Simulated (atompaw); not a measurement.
**A PAW (atompaw) potential for rubidium, from input to tests**

Aim: build the potential from the settings below, then test how well it stands in for the atom: scattering, ghost states and the plane-wave cutoff that it needs.

Method: atompaw 4.2.0.5, LDA (PW92), scalar-relativistic.

## (1) The design

The settings as typed:

- element: rubidium (Rb, Z = 37)
- type: PAW
- frozen core: [Ar] 3d10
- valence charge: 9
- reference configuration: 4s2 4p6 5s1 5p0
- partial waves: 4s (bound): rc 2.05 bohr; 5s (bound): rc 2.05 bohr; 4p (bound): rc 2.05 bohr; 5p (bound, empty): rc 2.05 bohr; 4d channel at -0.05 Ry: rc 1.95 bohr; 4d channel at 1.5 Ry: rc 2.05 bohr
- local potential: bessel scheme, radius 1.80 bohr
- core correction: smooth core density matched at 2.05 bohr
- augmentation charge: besselshape compensation charge, radius 1.60 bohr; PAW radius 2.05 bohr; waves and projectors: custom rrkj vanderbiltortho

The outer shells as boxes (Hund's rule for the drawing; the calculation is spin-unpolarised):

```
[Ar] core
3d [↑↓][↑↓][↑↓][↑↓][↑↓]
4s [↑↓]
4p [↑↓][↑↓][↑↓]
5s [↑ ]
5p [  ][  ][  ]
```

## (2) Generating the potential

Rb.input reads:

```
Rb 37
LDA-PW scalarrelativistic loggrid 1500 logderivrange -4 5 226
5 5 3 0 0 0
5 0 1
5 1 0
0 0 0
c
c
c
v
v
c
c
v
v
c
2
2.05 1.60 1.80 2.05
n
n
y
-0.05
y
1.5
n
custom rrkj vanderbiltortho besselshape
bessel
2.05
2.05
2.05
2.05
1.95
2.05
PWSCFOUT
UPFDX 0.0125d0 UPFXMIN -7.d0 UPFZMESH 37.d0
END
```

Started as:

```sh
$ atompaw < Rb.input > Rb.log
```

The output, the file Rb (summary file):

```text
 Completed calculations for Rb (AE)

 Exchange-correlation type: LDA, Perdew-Wang correlation

 Radial integration grid is logarithmic 
 r0 =   2.3004967E-04 h =   8.5118378E-03   n =      1500 rmax =   8.0000000E+01

 Scalar relativistic calculation

 AEatom converged in  34 iterations
   nz     =  37.00
   delta  =       1.999073403677E-15

 All Electron Orbital energies:         
  n  l      occupancy      energy
  1  0      2.0000000E+00 -1.1032209E+03
  2  0      2.0000000E+00 -1.4739958E+02
  3  0      2.0000000E+00 -2.1828729E+01
  4  0      2.0000000E+00 -2.3497810E+00
  5  0      1.0000000E+00 -1.7367160E-01
  2  1      6.0000000E+00 -1.3078651E+02
  3  1      6.0000000E+00 -1.6501584E+01
  4  1      6.0000000E+00 -1.1783911E+00
  5  1      0.0000000E+00 -5.7687472E-02
  3  2      1.0000000E+01 -7.6592877E+00

 Total energy
   Total                    :    -5955.29211828148618

 ---
 Completed calculations for Rb (SC)

 Exchange-correlation type: LDA, Perdew-Wang correlation

 Radial integration grid is logarithmic 
 r0 =   2.3004967E-04 h =   8.5118378E-03   n =      1500 rmax =   8.0000000E+01

 Scalar relativistic calculation

 SCatom converged in   4 iterations
   nz     =  37.00
   delta  =       1.772136069568E-15

 Valence Electron Orbital energies:         
  n  l      occupancy      energy
   4  0      2.0000000E+00 -2.3497810E+00
   5  0      1.0000000E+00 -1.7367160E-01
   4  1      6.0000000E+00 -1.1783911E+00
   5  1      0.0000000E+00 -5.7687472E-02

 Total energy
   Total                    :    -5955.29211826399114
   Valence                  :     -232.62253631435189

 PAW parameters: 
       lmax =            2
         rc =    2.0581911194652536     
        irc =         1070
   rc_shape =    1.6079384774176793     
    rc_vloc =    1.8114628277276918     
    rc_core =    2.0581911194652536     
   Vloc: truncated form - Vps(r)=A.sin(qr)/r for r<rc
   Projector type: RRKJ pseudization + Vanderbilt ortho.
   Bessel compensation charge shape zeroed at   1.6079E+00

 Number of basis functions     6
 No.   n  nodes  l      Energy         Cp coeff         Occ
  1    4    3    0   -0.2349781E+01  0.2295198E+02  0.2000000E+01
  2    5    4    0   -0.1736716E+00  0.1015575E+03  0.1000000E+01
  3    4    2    1   -0.1178391E+01 -0.1942797E+03  0.6000000E+01
  4    5    3    1   -0.5768747E-01 -0.7562444E+04  0.0000000E+00
  5  999    1    2   -0.5000000E-01  0.8220620E+02  0.0000000E+00
  6  999    2    2    0.1500000E+01  0.1826363E+02  0.0000000E+00

 Eigenvalues of overlap operator (in the basis of projectors):
    1        2.05329493E-01
    2        5.64079841E-01
    3        1.75643327E+00
    4        8.05644830E+01
    5        3.86231587E+02
    6        4.48773442E+03

 Orbital leakage outside PAW augmentation regions
   orb  is_core?  %out_of_sphere
   1 0    T           0.00
   2 0    T          -0.00
   3 0    T           0.00
   4 0    F          12.46
   5 0    F          96.96
   2 1    T          -0.00
   3 1    T           0.00
   4 1    F          26.67
   5 1    F          98.18
   3 2    T           0.02

 Summary of PAW energies
   Total valence energy     :   -232.62257131539059
   Smooth energy            :     66.15903305778909
   One center               :   -298.78160437317968
   Smooth kinetic           :     17.88900770424101
   Vloc energy              :     20.81696365940265
   Smooth exch-corr         :     -9.76089535281500
   One-center xc            :   -184.36437897730266

  Detected negative values for pseudo core + nhat
    which may cause trouble 
  Please try reducing rc_core and or adjusting compensation charge shape
```

It took 12 s on 1 thread, shared host.

Partial waves on a coarse radial grid (AE all-electron, PS pseudo):

```
r (bohr)    4p AE   4p PS
   0.079   0.2485  0.0080
   0.158   0.1095  0.0317
   0.237  -0.1798  0.0700
   0.315  -0.3649  0.1207
   0.394  -0.4047  0.1830
   0.473  -0.3308  0.2539
   0.552  -0.1907  0.3305
   0.631  -0.0221  0.4099
   0.710   0.1497  0.4891
   0.788   0.3077  0.5644
   0.867   0.4481  0.6353
   0.946   0.5654  0.6986
   1.025   0.6593  0.7525
   1.104   0.7309  0.7959
   1.183   0.7823  0.8281
   1.262   0.8160  0.8490
   1.340   0.8344  0.8590
   1.419   0.8405  0.8591
   1.498   0.8363  0.8503
   1.577   0.8238  0.8339
   1.656   0.8047  0.8116
   1.735   0.7806  0.7848
   1.813   0.7533  0.7554
   1.892   0.7229  0.7237
   1.971   0.6908  0.6910
   2.050   0.6578  0.6578
```

## (3) Does it scatter like the atom?

Taken from the files of the generation run. The phase is arctan(r·u′/u) with u = r·R, unwrapped, with energies in Ry. A pole is an energy at which the radial function vanishes at the test radius. The pseudo phase is shifted by a multiple of π to meet the all-electron one at the reference energy. Levels narrower than the energy grid can be missing from the poles. The last column is the largest difference on the grid between −1 and +1 Ry.

```tsv
channel	radius (bohr)	reference (Ry)	poles AE	poles PS	window around the reference with phases within 0.05 rad (Ry)	largest difference near zero (rad)
s	2.06	-0.17	-1.33	-1.34	below 1.8	0.004
p	2.06	-0.06	0.37	0.37	below 4.5	0.000
d	2.06	-0.05	3.25	3.25	the whole range	0.000
```

Phases (rad) along the scan:

```
E (Ry)    s AE    s PS    p AE    p PS
 -4.00   1.119   1.105   1.243   1.244
 -3.52   0.943   0.927   1.196   1.196
 -3.04   0.399   0.381   1.123   1.123
 -2.56  -0.842  -0.844   0.990   0.990
 -2.08  -1.346  -1.346   0.689   0.689
 -1.60  -1.517  -1.518  -0.122  -0.122
 -1.12  -1.605  -1.605  -0.996  -0.996
 -0.64  -1.663  -1.663  -1.332  -1.332
 -0.16  -1.710  -1.710  -1.479  -1.479
  0.32  -1.752  -1.753  -1.563  -1.563
  0.80  -1.796  -1.801  -1.622  -1.622
  1.28  -1.847  -1.862  -1.669  -1.669
  1.76  -1.910  -1.956  -1.712  -1.711
  2.24  -1.997  -2.145  -1.754  -1.753
  2.72  -2.129  -2.703  -1.802  -1.799
  3.20  -2.354  -3.897  -1.860  -1.854
  3.68  -2.768  -4.397  -1.938  -1.925
  4.16  -3.389  -4.570  -2.054  -2.025
  4.64  -3.899  -4.656  -2.248  -2.182
```

## (4) Plane-wave convergence, by spherical Bessel functions

A separate test, outside the generator: the pseudo-atom's Hamiltonian at the reference potential is diagonalised in spherical Bessel functions j_l(qr) that vanish at 20 bohr, with q² up to the cutoff.

All-electron valence levels (Ry): 4s -2.3498, 5s -0.1737, 4p -1.1784, 5p -0.0577. The lowest levels of each channel (Ry) by cutoff; the last column sums, over occupied levels, occupation times the distance from the level at 400 Ry. A positive value at high cutoff is not a bound level.

```
cutoff (Ry)     s #1     s #2     p #1     p #2    d #1    f #1  Σ f·Δε (mRy)
          8  -2.3355  -0.1698  -1.0864  -0.0526  0.0061  0.0843         584.4
         12  -2.3491  -0.1729  -1.1626  -0.0564  0.0027  0.0843          97.1
         18  -2.3497  -0.1736  -1.1779  -0.0573  0.0006  0.0843           3.5
         21  -2.3497  -0.1736  -1.1782  -0.0573  0.0004  0.0843           1.4
         30  -2.3498  -0.1737  -1.1784  -0.0573  0.0003  0.0843           0.6
         40  -2.3498  -0.1737  -1.1784  -0.0573  0.0003  0.0843           0.1
        400  -2.3498  -0.1737  -1.1784  -0.0573  0.0003  0.0843           0.0
```

The sum stays within 10 mRy from 18 Ry and within 1 mRy from 30 Ry. The sum leaves out empty levels, which can need more. Ghost test: no level below the all-electron spectrum of its channel (s, p, d, f tested).

## (5) Summary of results

| quantity | value |
| --- | --- |
| cutoffs for 10 and 1 mRy, occupied levels | 18 Ry and 30 Ry |
| bound ghosts | none found |
| largest phase difference near zero energy, channels read | 0.004 rad |
| lowest eigenvalue of the overlap (Bessel basis) | 0.163 (s) |
| share of valence orbitals outside the PAW sphere | 4s 12 %, 5s 97 %, 4p 27 %, 5p 98 % |
| UPF file | not written |

**Reading.** The potential is soft on the atom at that tolerance: the looser tolerance needs 18 Ry. The slowest occupied level is 4p: taken alone it needs 18 Ry to come within 1 mRy, against 12 Ry for 5s. No bound ghost shows below the valence levels. Near zero energy the phases of the channels with partial waves agree within 0.004 rad. The pseudo core plus compensation charge is negative at some radii, so no UPF file was written. These are tests on the free atom; a crystal test is still owed.
